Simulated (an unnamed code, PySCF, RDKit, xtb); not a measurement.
# LiCSeS: from the formula to a structure

Given the formula LiCSeS (odd number of electrons) and nothing else, which arrangement of the atoms is the most stable in the gas at 400 K, and what are its properties?

The funnel: GFN2-xTB relaxations, single points with a density functional, relaxations at B3LYP/6-31G*, harmonic vibrations, and a last energy at a higher level. All values are calculated.

3 further runs of the same task are left out: 3 set aside as unsound or not needed.

## 1. Possible bonding patterns

All bonding patterns within simple valence rules are listed by program: one Lewis structure each, at most two rings and one unusual centre or charged pair. O–O, O–halogen and N–halogen bonds and N–N–N chains are not drawn. That gives 19 candidates.

c036 [Li][C](=S)[Se]; c058 S=[C+][Li-][Se]; c120 [Li-]1[C]2S[Se@+]12; c141 [Li][Se][C]=S; c146 [Li][C]#[Se][S]; c211 [Li][S][Se]#[C]; c299 [Se][C]1=[S+][Li-]1; c325 [S][Li-][C+]=[Se]; c355 [Li][Se@@]1=[C]S1; c404 [Li][C]1S[Se]1; c483 [Li][S](#[C])=[Se]; c507 [Li][Se](#[C])=S; c616 [S][C]1=[Se+][Li-]1; c626 [Li][C]#S[Se]; c659 [Li][Se]S#[C]; c672 [Li][S@@]1=[C][Se]1; c723 [Li][S][C]=[Se]; c821 [Li-]1[S][C]=[Se+]1; c836 [Li-]1[C]2[Se][S@+]12.

Candidates are built by distance geometry, with a force field where one applies, in up to four conformers (letters a to d). 16 starts with atoms placed at random are added, to find patterns that the rules miss.

## 2. First filter: tight binding

All 35 starts are relaxed the same way. One of them, c506 (atoms placed at random), in full:

start.xyz reads:

```xyz
4
c506
C     -0.421060     0.932140     1.309460
Li    -0.741870     0.072850    -1.060360
S      1.310930    -0.808090    -0.850570
Se     0.762570    -1.409510     0.928710
```

The run is started by

```bash
xtb start.xyz --gfn 2 --opt --uhf 1
```

Output (excerpt; [...] marks lines left out):

```text
* xtb version 6.7.1
[...]
          :  # basis functions                  28          :
[...]
          :  # electrons                        17          :
[...]
          :  Hamiltonian                  GFN2-xTB          :
[...]
          :  net charge                          0          :
          :  unpaired electrons                  1          :
[...]
   *** convergence criteria satisfied after 23 iterations ***
[...]
   *** GEOMETRY OPTIMIZATION CONVERGED AFTER 17 ITERATIONS ***
[...]
   *** convergence criteria satisfied after 3 iterations ***
[...]
         ::                     SUMMARY                     ::
         :::::::::::::::::::::::::::::::::::::::::::::::::::::
         :: total energy              -8.738353950028 Eh    ::
         :: gradient norm              0.000084434630 Eh/a0 ::
         :: HOMO-LUMO gap              0.962990213556 eV    ::
         ::.................................................::
         :: SCC energy                -8.775096874346 Eh    ::
         :: -> isotropic ES            0.032144394358 Eh    ::
         :: -> anisotropic ES         -0.004461102752 Eh    ::
         :: -> anisotropic XC          0.007551520288 Eh    ::
         :: -> dispersion             -0.003120681632 Eh    ::
         :: repulsion energy           0.036742924318 Eh    ::
         :: add. restraining           0.000000000000 Eh    ::
         :: total charge               0.000000000001 e     ::
         :::::::::::::::::::::::::::::::::::::::::::::::::::::
[...]
         9        1.0000           -0.3405045              -9.2656 (HOMO)
        10                         -0.3051153              -8.3026 (LUMO)
[...]
     #   Z          covCN         q      C6AA      α(0)
     1   6 C        1.745    -0.216    37.676     9.928
     2   3 Li       2.108     0.616    31.999    17.109
     3  16 S        1.723    -0.395   158.440    21.188
     4  34 Se       2.549    -0.006   235.922    26.764
[...]
     #   Z sym  total        # sym  WBO       # sym  WBO       # sym  WBO
 ---------------------------------------------------------------------------
     1   6 C    2.911 --     4 Se   2.116     3 S    0.401     2 Li   0.395
     2   3 Li   0.682 --     1 C    0.395     3 S    0.244
     3  16 S    1.974 --     4 Se   1.330     1 C    0.401     2 Li   0.244
     4  34 Se   3.490 --     1 C    2.116     3 S    1.330
 ---------------------------------------------------------------------------
[...]
molecular dipole:
                 x           y           z       tot (Debye)
 q only:       -1.146       1.525      -0.775
   full:       -0.612       0.817      -0.394       2.781
molecular quadrupole (traceless):
[...]
          | TOTAL ENERGY               -8.738353950028 Eh   |
          | GRADIENT NORM               0.000084434630 Eh/α |
          | HOMO-LUMO GAP               0.962990213556 eV   |
           -------------------------------------------------
[...]
```

## 3. What the search left

34 of the 35 relaxations converged; 26 ended on a minimum already found. 8 distinct structures remain:

```
label             start          SMILES after     spin  energy (kcal/mol)           note
 c774  random and drawn    [Li]1[S][C][Se]1 ‡  doublet                0.0               
c036a  drawn and random    [Se][C]1[Li][S]1 ‡  doublet                0.8  bonds changed
 c327  random and drawn    [S][C]1[Li][Se]1 ‡  doublet                1.5               
c058a             drawn      [S][C][Li][Se] ‡  doublet               25.1               
c836a  drawn and random  [Li]1[C]2[S][Se]12 ‡  doublet               26.0  bonds changed
c659a  drawn and random    [Li]1[C][S][Se]1 ‡  doublet               26.6  bonds changed
c211a  drawn and random    [Li]1[C][Se][S]1 ‡  doublet               33.2  bonds changed
c325a             drawn      [S][Li][C][Se] ‡  doublet               49.7
```

‡ marks the bonded skeleton alone, with all bonds drawn single: no Lewis structure was assigned that passes a check against the bond lengths.

GFN2-xTB has no spin polarisation, so it can't rank spin states and is rough for open shells.

## 4. Single points on the low minima

A choice of the minima (the low ones first, few conformers of a pattern, up to a cap) and the lowest that fell apart get a single point at r2SCAN-D4/def2-SVP on the tight-binding geometry, and one at HF/STO-3G for comparison. The first, c774:

input.yaml reads:

```yaml
crystal:
  periodic: [false, false, false]
  atoms:
    - {symbol: C, position_ang: [-0.612324, 0.722675, 1.015414]}
    - {symbol: Li, position_ang: [0.700926, -0.755917, -0.406360]}
    - {symbol: S, position_ang: [-0.685723, -0.795848, 1.550457]}
    - {symbol: Se, position_ang: [0.130921, 1.646570, -0.286761]}
basis:
  gaussian:
    orbitals: def2-SVP
magnetization:
  spin_polarized: true
  initial_magnetization: 1
hamiltonian:
  xc: {name: r2SCAN}
  dispersion: d4
scf:
  lower_state_search: off
```

The run is started by

```bash
dft run input.yaml --threads 1 --pin off --max-ram 2610MiB --events-out events.jsonl --progress --plain --runs-dir runs
```

Output (excerpt; [...] marks lines left out):

```text
Warning: RAYON_NUM_THREADS=1 ignored (pool sized by the plan → 1); use --threads N
Functional definition: r2SCAN
  name "r2SCAN"
[...]
845 factors; their error is unknown
[...]
mean field -77412.91158238 eV, -2844.8720282963 hartree, gradient 3.5e-6 eV, S^2 0.757588; 0 other end points of the search recorded, 0 dependent functions left out
reference -77412.91160677 eV, -2844.8720291927 hartree; 30, 29 occupied and 43, 44 virtual orbitals, 845 factors
Total energy: -77412.93497695 eV, -2844.8728880308 hartree
Checks for a lower state left out: stability, starts, cluster_reference, orbital_swaps, neighbouring_geometries, increment
```

Run time: 7.5 s. Hardware: 1 thread of Intel Xeon at 2.50GHz (Skylake/Cascade Lake), shared host.

Relative energies in kcal/mol, each column from its lowest structure that stays in one piece:

```
label              SMILES     spin  GFN2-xTB  HF/STO-3G  r2SCAN-D4/def2-SVP
 c774  [Li]1[S][C][Se]1 ‡  doublet       0.0        0.0                 0.0
 c327  [S][C]1[Li][Se]1 ‡  doublet       1.5       16.8                 3.9
c036a  [Se][C]1[Li][S]1 ‡  doublet       0.8       23.8                 5.5
c058a    [S][C][Li][Se] ‡  doublet      25.1       23.2                41.4
```

‡ marks the bonded skeleton alone, with all bonds drawn single: no Lewis structure was assigned that passes a check against the bond lengths.

## 5. Refinement at B3LYP/6-31G*

3 candidates are relaxed at B3LYP/6-31G* (chosen among the lowest in one piece). The first, c774:

input.yaml, as its differences from that of step 4:

```diff
@@ -9,3 +9,7 @@
   gaussian:
-    orbitals: def2-SVP
+    orbitals: 6-31G_st_-spherical.json
+relax:
+  f_tol: 0.003
+hamiltonian:
+  xc: {name: B3LYP}
 magnetization:
@@ -13,6 +17 @@
   initial_magnetization: 1
-hamiltonian:
-  xc: {name: r2SCAN}
-  dispersion: d4
-scf:
-  lower_state_search: off
```

The basis set 6-31G* is read from a file made from the Basis Set Exchange's data (not shown).

The run is started by

```bash
dft run input.yaml --threads 1 --pin off --max-ram 2610MiB --events-out events.jsonl --progress --plain --runs-dir runs
```

Output (excerpt; [...] marks lines left out):

```text
Warning: RAYON_NUM_THREADS=1 ignored (pool sized by the plan → 1); use --threads N
[...]
Functional definition: B3LYP
  name "B3LYP"
[...]
827 factors; integrals over basis functions are off by at most 3.6e-4 eV
[...]
mean field -77419.38550215 eV, -2845.1099404599 hartree, gradient 2.6e-5 eV, S^2 0.755670; 2 other end points of the search recorded, 0 dependent functions left out
[...]
reference -77419.38572993 eV, -2845.1099488305 hartree; 30, 29 occupied and 48, 49 virtual orbitals, 827 factors
relax step   1: F+E_penalty+E_count = -77419.38550215 eV  Δ(F+E_penalty+E_count) = +0.000e0 eV  max|allowed force component| = 1.194e0 eV/Å  Δτ_max = 0.0000 Å  (42 SCF iters, accepted)
[...]
relax step   5: F+E_penalty+E_count = -77419.46992609 eV  Δ(F+E_penalty+E_count) = -2.401e-4 eV  max|allowed force component| = 2.111e-2 eV/Å  Δτ_max = 0.0157 Å  (39 SCF iters, accepted)
[...]
relax step   6: F+E_penalty+E_count = -77419.47019685 eV  Δ(F+E_penalty+E_count) = -2.708e-4 eV  max|allowed force component| = 2.719e-3 eV/Å  Δτ_max = 0.0100 Å  (40 SCF iters, accepted)
827 factors; integrals over basis functions are off by at most 3.5e-4 eV
[...]
mean field -77419.47019685 eV, -2845.1130529324 hartree, gradient 2.0e-5 eV, S^2 0.755698; 3 other end points of the search recorded, 0 dependent functions left out
[...]
reference -77419.47042534 eV, -2845.1130613295 hartree; 30, 29 occupied and 48, 49 virtual orbitals, 827 factors
Total energy: -77419.47042534 eV, -2845.1130613295 hartree
Atom 0 at    -0.585501     0.689261     0.988929 Å, force    -0.001673    -0.002719     0.001474 eV/Å
Atom 1 at     0.645057    -0.695623    -0.344296 Å, force    -0.000351    -0.000527     0.000106 eV/Å
Atom 2 at    -0.682900    -0.848569     1.560122 Å, force     0.000914     0.001895    -0.000674 eV/Å
Atom 3 at     0.157144     1.672410    -0.332005 Å, force     0.001110     0.001352    -0.000905 eV/Å
Dipole moment:     0.489257    -0.599011    -0.515936 e Å
```

It took 87 s on 1 thread of Intel Xeon at 2.50GHz (Skylake/Cascade Lake), shared host.

Energy change by step (eV): 0.0000, -0.0734, -0.0841, -0.0842, -0.0844, -0.0847.

After the run. Bond lengths: C1–S3 1.643 Å, Li2–S3 2.327 Å, C1–Se4 1.806 Å, Li2–Se4 2.418 Å. Angles: C1–S3–Li2 67.7°, S3–C1–Se4 142.0°, S3–Li2–Se4 86.8°, C1–Se4–Li2 63.5°.

## 6. After refinement

```
label     spin  r2SCAN-D4/def2-SVP (kcal/mol)  B3LYP/6-31G*, relaxed (kcal/mol)  time
 c774  doublet                            0.0                               0.0  87 s
 c327  doublet                            3.9                               4.0  78 s
c036a  doublet                            5.5                               5.8  81 s
```

c774: Bond lengths: C1–S3 1.643 Å, Li2–S3 2.327 Å, C1–Se4 1.806 Å, Li2–Se4 2.418 Å. Angles: C1–S3–Li2 67.7°, S3–C1–Se4 142.0°, S3–Li2–Se4 86.8°, C1–Se4–Li2 63.5°.

c327: Bond lengths: C1–Li2 2.071 Å, C1–S3 1.607 Å, C1–Se4 1.839 Å, Li2–Se4 2.368 Å. Angles: C1–Li2–Se4 48.4°, Li2–C1–S3 141.5°, Li2–C1–Se4 74.3°, S3–C1–Se4 144.3°, C1–Se4–Li2 57.4°.

c036a: Bond lengths: C1–Li2 2.041 Å, C1–S3 1.667 Å, Li2–S3 2.273 Å, C1–Se4 1.762 Å. Angles: C1–Li2–S3 45.1°, Li2–C1–S3 74.8°, Li2–C1–Se4 139.1°, S3–C1–Se4 146.1°, C1–S3–Li2 60.1°.

## 7. Vibrations and thermal terms

The lowest few in one piece go on as finalists. Harmonic vibrations at B3LYP/6-31G* test each finalist and give the zero-point energy and the thermal terms. The first, c774:

input.yaml reads:

```yaml
crystal:
  periodic: [false, false, false]
  atoms:
    - symbol: C
      position_ang: [-0.585501, 0.689261, 0.988929]
    - symbol: Li
      position_ang: [0.645057, -0.695623, -0.344296]
    - symbol: S
      position_ang: [-0.682900, -0.848569, 1.560122]
    - symbol: Se
      position_ang: [0.157144, 1.672410, -0.332005]
basis:
  gaussian:
    orbitals: 6-31G_st_-spherical.json
hamiltonian:
  xc: {name: B3LYP}
magnetization:
  spin_polarized: true
  initial_magnetization: 1
phonons: {}
scf:
  lower_state_search: "off"
```

The basis set 6-31G* is read from a file made from the Basis Set Exchange's data (not shown).

The run is started by

```bash
dft run input.yaml --threads 1 --pin off --max-ram 2610MiB --events-out events.jsonl --progress --plain --runs-dir runs
```

Output (excerpt; [...] marks lines left out):

```text
Warning: RAYON_NUM_THREADS=1 ignored (pool sized by the plan → 1); use --threads N
Functional definition: B3LYP
  name "B3LYP"
[...]
828 factors; integrals over basis functions are off by at most 3.5e-4 eV
[...]
mean field -77419.47019802 eV, -2845.1130529754 hartree, gradient 2.2e-6 eV, S^2 0.755698; 0 other end points of the search recorded, 0 dependent functions left out
[...]
reference -77419.47042651 eV, -2845.1130613725 hartree; 30, 29 occupied and 48, 49 virtual orbitals, 828 factors
[...]
828 factors; integrals over basis functions are off by at most 3.5e-4 eV
mean field -77419.47017710 eV, -2845.1130522067 hartree, gradient 1.7e-6 eV, S^2 0.755693; 0 other end points of the search recorded, 0 dependent functions left out
[...]
reference -77419.47040558 eV, -2845.1130606033 hartree; 30, 29 occupied and 48, 49 virtual orbitals, 828 factors
[...]
828 factors; integrals over basis functions are off by at most 3.5e-4 eV
[...]
mean field -77419.47016311 eV, -2845.1130516925 hartree, gradient 2.2e-6 eV, S^2 0.755704; 0 other end points of the search recorded, 0 dependent functions left out
[...]
reference -77419.47039163 eV, -2845.1130600907 hartree; 30, 29 occupied and 48, 49 virtual orbitals, 828 factors
Total energy: -77419.47042651 eV, -2845.1130613725 hartree
Atom 0 at    -0.585501     0.689261     0.988929 Å, force    -0.001667    -0.002706     0.001460 eV/Å
Atom 1 at     0.645057    -0.695623    -0.344296 Å, force    -0.000351    -0.000527     0.000106 eV/Å
Atom 2 at    -0.682900    -0.848569     1.560122 Å, force     0.000915     0.001890    -0.000673 eV/Å
Atom 3 at     0.157144     1.672410    -0.332005 Å, force     0.001104     0.001342    -0.000894 eV/Å
Dipole moment:     0.489257    -0.599013    -0.515935 e Å
Vibrations: 196.21 308.46 371.25 419.57 542.36 1091.66 cm⁻¹, zero-point energy 0.181606 eV
Checks for a lower state left out: stability, starts, cluster_reference, orbital_swaps, neighbouring_geometries, increment
```

Run time: 3.2 min. Hardware: 1 thread of Intel Xeon at 2.50GHz (Skylake/Cascade Lake), shared host.

## 8. Thermal terms of the finalists

At 400 K and 1 atm, ideal gas, rigid rotor and harmonic oscillator:

```
label              SMILES     spin  point group  lowest mode (cm⁻¹)  zero-point (kcal/mol)  G − E (kcal/mol)
 c774  [Li]1[S][C][Se]1 ‡  doublet           Cs                 196                    4.2             -22.1
 c327  [S][C]1[Li][Se]1 ‡  doublet           Cs                 203                    4.3             -22.2
c036a  [Se][C]1[Li][S]1 ‡  doublet           Cs                 195                    4.3             -22.2
```

‡ marks the bonded skeleton alone, with all bonds drawn single: no Lewis structure was assigned that passes a check against the bond lengths.

## 9. Energies at the top level

Each finalist gets a single point at CCSD(T)/def2-SVP + MP2/def2-TZVPP - MP2/def2-SVP.

c774, CCSD(T)/def2-SVP:

input.yaml reads:

```yaml
crystal:
  periodic: [false, false, false]
  atoms:
    - {symbol: C, position_ang: [-0.585501, 0.689261, 0.988929]}
    - {symbol: Li, position_ang: [0.645057, -0.695623, -0.344296]}
    - {symbol: S, position_ang: [-0.682900, -0.848569, 1.560122]}
    - {symbol: Se, position_ang: [0.157144, 1.672410, -0.332005]}
basis:
  gaussian:
    orbitals: def2-SVP
magnetization:
  spin_polarized: true
  initial_magnetization: 1
correlation:
  method: ccsd_t
  frozen_orbitals: {Se: 9, S: 5, C: 1, Li: 0}
scf:
  omitted_lower_state_checks: [cluster_reference]
```

The run is started by

```bash
dft run input.yaml --threads 1 --pin off --max-ram 2610MiB --events-out events.jsonl --progress --plain --runs-dir runs
```

Output (excerpt; [...] marks lines left out):

```text
Warning: RAYON_NUM_THREADS=1 ignored (pool sized by the plan → 1); use --threads N
Functional definition: HF
  name "HF"
[...]
742 factors; integrals over basis functions are off by at most 8.2e-4 eV
[...]
mean field -77341.31567593 eV, -2842.2409272636 hartree, gradient 1.7e-6 eV, S^2 0.780157; 4 other end points of the search recorded, 0 dependent functions left out
15 core orbitals not correlated: weight in the atoms' cores, before any rotation towards them, 1.000 or more for the frozen orbitals, at most 0.000 for the correlated occupied ones
reference -77341.31567593 eV, -2842.2409272636 hartree; 15, 14 occupied and 43, 44 virtual orbitals, 742 factors
second order -12.98695081 eV of doubles, -0.00000000 eV of singles
cycle   1  -12.83480905 eV  change    1.5e-1 eV  update   1.2e-1
[...]
cycle  12  -13.40119735 eV  change    8.0e-6 eV  update   1.8e-5
perturbative correction -0.58180544 eV, -0.0213809555 hartree
Total energy: -77355.29867872 eV, -2842.7547931382 hartree
Checks for a lower state left out: cluster_reference
```

Run time: 27 s. Hardware: 1 thread of Intel Xeon at 2.50GHz (Skylake/Cascade Lake), shared host.

## 10. c774 at MP2/def2-TZVPP

input.yaml, as its differences from that of step 9:

```diff
@@ -9,3 +9,3 @@
   gaussian:
-    orbitals: def2-SVP
+    orbitals: def2-TZVPP
 magnetization:
@@ -14,5 +14,3 @@
 correlation:
-  method: ccsd_t
+  method: mp2
   frozen_orbitals: {Se: 9, S: 5, C: 1, Li: 0}
-scf:
-  omitted_lower_state_checks: [cluster_reference]
```

The run is started by

```bash
dft run input.yaml --threads 1 --pin off --max-ram 2610MiB --events-out events.jsonl --progress --plain --runs-dir runs
```

Output:

```text
Warning: RAYON_NUM_THREADS=1 ignored (pool sized by the plan → 1); use --threads N
Functional definition: HF
  name "HF"
  exchange = exact_x
  correlation = 0
916 factors; integrals over basis functions are off by at most 9.0e-4 eV
mean field evaluation 1: about -77353.4799 eV, gradient 9.3e0 eV
mean field evaluation 2: about -77353.4887 eV, gradient 9.3e0 eV
mean field evaluation 4: about -77354.5063 eV, gradient 2.0e0 eV
mean field evaluation 8: about -77354.5927 eV, gradient 3.3e-1 eV
mean field evaluation 16: about -77353.5212 eV, gradient 6.1e0 eV
mean field -77354.59823988 eV, -2842.7290524858 hartree, gradient 1.1e-6 eV, S^2 0.785475; 4 other end points of the search recorded, 0 dependent functions left out
15 core orbitals not correlated: weight in the atoms' cores, before any rotation towards them, 1.000 or more for the frozen orbitals, at most 0.000 for the correlated occupied ones
reference -77354.59823988 eV, -2842.7290524858 hartree; 15, 14 occupied and 110, 111 virtual orbitals, 916 factors
second order -16.63990337 eV of doubles, -0.00000000 eV of singles
Total energy: -77371.23814326 eV, -2843.3405576559 hartree
```

It took 25 s on 1 thread of Intel Xeon at 2.50GHz (Skylake/Cascade Lake), shared host.

## 11. c327 at CCSD(T)/def2-SVP

input.yaml reads:

```yaml
crystal:
  periodic: [false, false, false]
  atoms:
    - {symbol: C, position_ang: [-0.646266, -0.046002, 0.072536]}
    - {symbol: Li, position_ang: [1.308613, -0.695336, -0.144340]}
    - {symbol: S, position_ang: [-2.159844, -0.585334, 0.052455]}
    - {symbol: Se, position_ang: [0.402807, 1.448803, 0.288690]}
basis:
  gaussian:
    orbitals: def2-SVP
magnetization:
  spin_polarized: true
  initial_magnetization: 1
correlation:
  method: ccsd_t
  frozen_orbitals: {Se: 9, S: 5, C: 1, Li: 0}
scf:
  omitted_lower_state_checks: [cluster_reference]
```

The run is started by

```bash
dft run input.yaml --threads 1 --pin off --max-ram 2610MiB --events-out events.jsonl --progress --plain --runs-dir runs
```

Output (excerpt; [...] marks lines left out):

```text
Warning: RAYON_NUM_THREADS=1 ignored (pool sized by the plan → 1); use --threads N
Functional definition: HF
  name "HF"
[...]
742 factors; integrals over basis functions are off by at most 7.7e-4 eV
[...]
mean field -77340.94895714 eV, -2842.2274505968 hartree, gradient 2.6e-6 eV, S^2 0.774637; 4 other end points of the search recorded, 0 dependent functions left out
15 core orbitals not correlated: weight in the atoms' cores, before any rotation towards them, 1.000 or more for the frozen orbitals, at most 0.000 for the correlated occupied ones
reference -77340.94895714 eV, -2842.2274505968 hartree; 15, 14 occupied and 43, 44 virtual orbitals, 742 factors
second order -13.26299011 eV of doubles, -0.00000000 eV of singles
cycle   1  -13.02096174 eV  change    2.4e-1 eV  update   1.2e-1
[...]
cycle  12  -13.57132720 eV  change    4.8e-6 eV  update   2.7e-5
perturbative correction -0.60398441 eV, -0.0221960176 hartree
Total energy: -77355.12426874 eV, -2842.7483836898 hartree
Checks for a lower state left out: cluster_reference
```

It took 20 s on 1 thread of Intel Xeon at 2.50GHz (Skylake/Cascade Lake), shared host.

(Continued in part 2 of 2.)
